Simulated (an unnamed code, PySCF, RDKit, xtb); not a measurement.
**CHBCa: from the formula to a structure**

Task: start from the formula CHBCa, draw up candidate structures, narrow them down in stages, and characterise the one that lies lowest at 298.15 K.

Plan: many cheap relaxations first (GFN2-xTB), then density-functional screening, relaxation at r2SCAN-D4/def2-SVP, vibrations and a final energy. The numbers are computed, not measured.

3 further runs of the same task are left out: 3 that didn't finish.

## 1. Possible bonding patterns

All bonding patterns within simple valence rules are listed by program: one Lewis structure each, at most two rings and one unusual centre or charged pair. O–O, O–halogen and N–halogen bonds and N–N–N chains are not drawn. That gives 4 candidates.

| label | SMILES | spin |
| --- | --- | --- |
| c052 | [BH-]1=[C+][Ca]1 | singlet |
| c386 | [C+]#[B-][CaH] | singlet |
| c717 | [B]1=[CH][Ca]1 | singlet |
| c931 | B#[C][CaH] | singlet |

Candidates are built by distance geometry, with a force field where one applies, in up to four conformers (letters a to d). 6 starts with atoms placed at random are added, to find patterns that the rules miss.

## 2. Search with GFN2-xTB

All 10 starts are relaxed the same way. One of them, c717a (enumerated, embedded by distance geometry and UFF), in full:

start.xyz

```xyz
4
c717a
C     -0.089483     1.786298    -1.907143
B     -0.212910     0.844816    -0.667656
Ca    -2.684305     1.148794    -1.425190
H      0.771070     2.274010    -2.380355
```

Launch:

```
$ xtb start.xyz --gfn 2 --opt
```

Standard output, cut to the lines that bear on the results:

```text
* xtb version 6.7.1
[...]
          :  # basis functions                  19          :
[...]
          :  # electrons                        10          :
[...]
          :  Hamiltonian                  GFN2-xTB          :
[...]
          :  net charge                          0          :
          :  unpaired electrons                  0          :
[...]
   *** convergence criteria satisfied after 43 iterations ***
[...]
   *** GEOMETRY OPTIMIZATION CONVERGED AFTER 10 ITERATIONS ***
[...]
   *** convergence criteria satisfied after 3 iterations ***
[...]
         ::                     SUMMARY                     ::
         :::::::::::::::::::::::::::::::::::::::::::::::::::::
         :: total energy              -4.182640363468 Eh    ::
         :: gradient norm              0.001800346295 Eh/a0 ::
         :: HOMO-LUMO gap              2.070075489104 eV    ::
         ::.................................................::
         :: SCC energy                -4.269415621127 Eh    ::
         :: -> isotropic ES            0.043992511866 Eh    ::
         :: -> anisotropic ES          0.009684253432 Eh    ::
         :: -> anisotropic XC         -0.004886520005 Eh    ::
         :: -> dispersion             -0.001666712721 Eh    ::
         :: repulsion energy           0.086775257659 Eh    ::
         :: add. restraining           0.000000000000 Eh    ::
         :: total charge               0.000000000000 e     ::
         :::::::::::::::::::::::::::::::::::::::::::::::::::::
[...]
         5        2.0000           -0.2568797              -6.9901 (HOMO)
         6                         -0.1808058              -4.9200 (LUMO)
[...]
     #   Z          covCN         q      C6AA      α(0)
     1   6 C        2.513    -0.303    36.623     9.887
     2   5 B        1.743    -0.042    46.468    14.364
     3  20 Ca       1.515     0.383   227.191    40.245
     4   1 H        0.926    -0.039     3.822     3.057
[...]
     #   Z sym  total        # sym  WBO       # sym  WBO       # sym  WBO
 ---------------------------------------------------------------------------
     1   6 C    3.908 --     2 B    2.439     4 H    0.940     3 Ca   0.529
     2   5 B    3.608 --     1 C    2.439     3 Ca   1.152
     3  20 Ca   1.720 --     2 B    1.152     1 C    0.529
     4   1 H    0.999 --     1 C    0.940
 ---------------------------------------------------------------------------
[...]
molecular dipole:
                 x           y           z       tot (Debye)
 q only:       -1.881      -0.472       0.317
   full:       -3.371      -0.060      -0.502       8.665
molecular quadrupole (traceless):
[...]
          | TOTAL ENERGY               -4.182640363468 Eh   |
          | GRADIENT NORM               0.001800346295 Eh/α |
          | HOMO-LUMO GAP               2.070075489104 eV   |
           -------------------------------------------------
[...]
```

## 3. What the search left

10 of the 10 relaxations converged; 6 ended on a minimum already found. 4 distinct structures remain:

| label | start | SMILES after | spin | energy (kcal/mol) | note |
| --- | --- | --- | --- | --- | --- |
| c686 | random and drawn | [B]1=[CH][Ca]1 | singlet | 0.0 |  |
| c040 | random and drawn | [BH-]1=[C+][Ca]1 | singlet | 5.2 |  |
| c386a | drawn | [B]1[C][CaH]1 ‡ | singlet | 31.9 | bonds changed |
| c931a | drawn | B#[C][CaH] | singlet | 36.6 |  |

‡ marks the bonded skeleton alone, with all bonds drawn single: no Lewis structure was assigned that passes a check against the bond lengths.

## 4. Single points on the low minima

A choice of the minima (the low ones first, few conformers of a pattern, up to a cap) and the lowest that fell apart get a single point at r2SCAN-D4/def2-SVP on the tight-binding geometry, and one at HF/STO-3G for comparison. The lowest singlets are also tried as triplets at the same geometry (label ending in t). The first, c686:

input.yaml

```yaml
crystal:
  periodic: [false, false, false]
  atoms:
    - {symbol: C, position_ang: [-0.083400, -0.132350, -0.948412]}
    - {symbol: B, position_ang: [-0.962393, -0.027885, 0.067180]}
    - {symbol: Ca, position_ang: [0.360647, 0.313713, 1.705977]}
    - {symbol: H, position_ang: [0.231946, -0.272438, -1.973205]}
basis:
  gaussian:
    orbitals: def2-SVP
hamiltonian:
  xc: {name: r2SCAN}
  dispersion: d4
scf:
  lower_state_search: off
```

Launch:

```
$ dft run input.yaml --threads 1 --pin off --max-ram 2610MiB --events-out events.jsonl --progress --plain --runs-dir runs
```

Standard output, cut to the lines that bear on the results:

```text
Warning: RAYON_NUM_THREADS=1 ignored (pool sized by the plan → 1); use --threads N
Functional definition: r2SCAN
  name "r2SCAN"
[...]
654 factors; their error is unknown
[...]
mean field -20157.86367510 eV, -740.7878265693 hartree, gradient 2.4e-6 eV, S^2 0.000000; 0 other end points of the search recorded, 0 dependent functions left out
reference -20157.86369027 eV, -740.7878271268 hartree; 16, 16 occupied and 41, 41 virtual orbitals, 654 factors
Total energy: -20157.87959465 eV, -740.7884116018 hartree
Checks for a lower state left out: stability, starts, cluster_reference, orbital_swaps, neighbouring_geometries, increment
```

It took 1.5 s on 1 thread of AMD EPYC 7R43 (Zen 3), shared host.

Relative energies in kcal/mol, each column from its lowest structure that stays in one piece:

| label | SMILES | spin | GFN2-xTB | HF/STO-3G | r2SCAN-D4/def2-SVP |
| --- | --- | --- | --- | --- | --- |
| c040 | [BH-]1=[C+][Ca]1 | singlet | 5.2 | 0.0 | 0.0 |
| c686 | [B]1=[CH][Ca]1 | singlet | 0.0 | 20.8 | 9.9 |
| c040t | [BH-]1=[C+][Ca]1 | triplet | – | – | 33.8 |
| c686t | [B]1=[CH][Ca]1 | triplet | – | – | 41.8 |
| c386at | [B]1[C][CaH]1 ‡ | triplet | – | – | 80.4 |
| c386a | [B]1[C][CaH]1 ‡ | singlet | 31.9 | 91.4 | 94.7 |
| c931a | B#[C][CaH] | singlet | 36.6 | 111.5 | 95.0 |

‡ marks the bonded skeleton alone, with all bonds drawn single: no Lewis structure was assigned that passes a check against the bond lengths.

## 5. Summary of results

| quantity | value |
| --- | --- |
| outcome | no ranking |

No relaxation at the density-functional level finished. The search gives no answer.
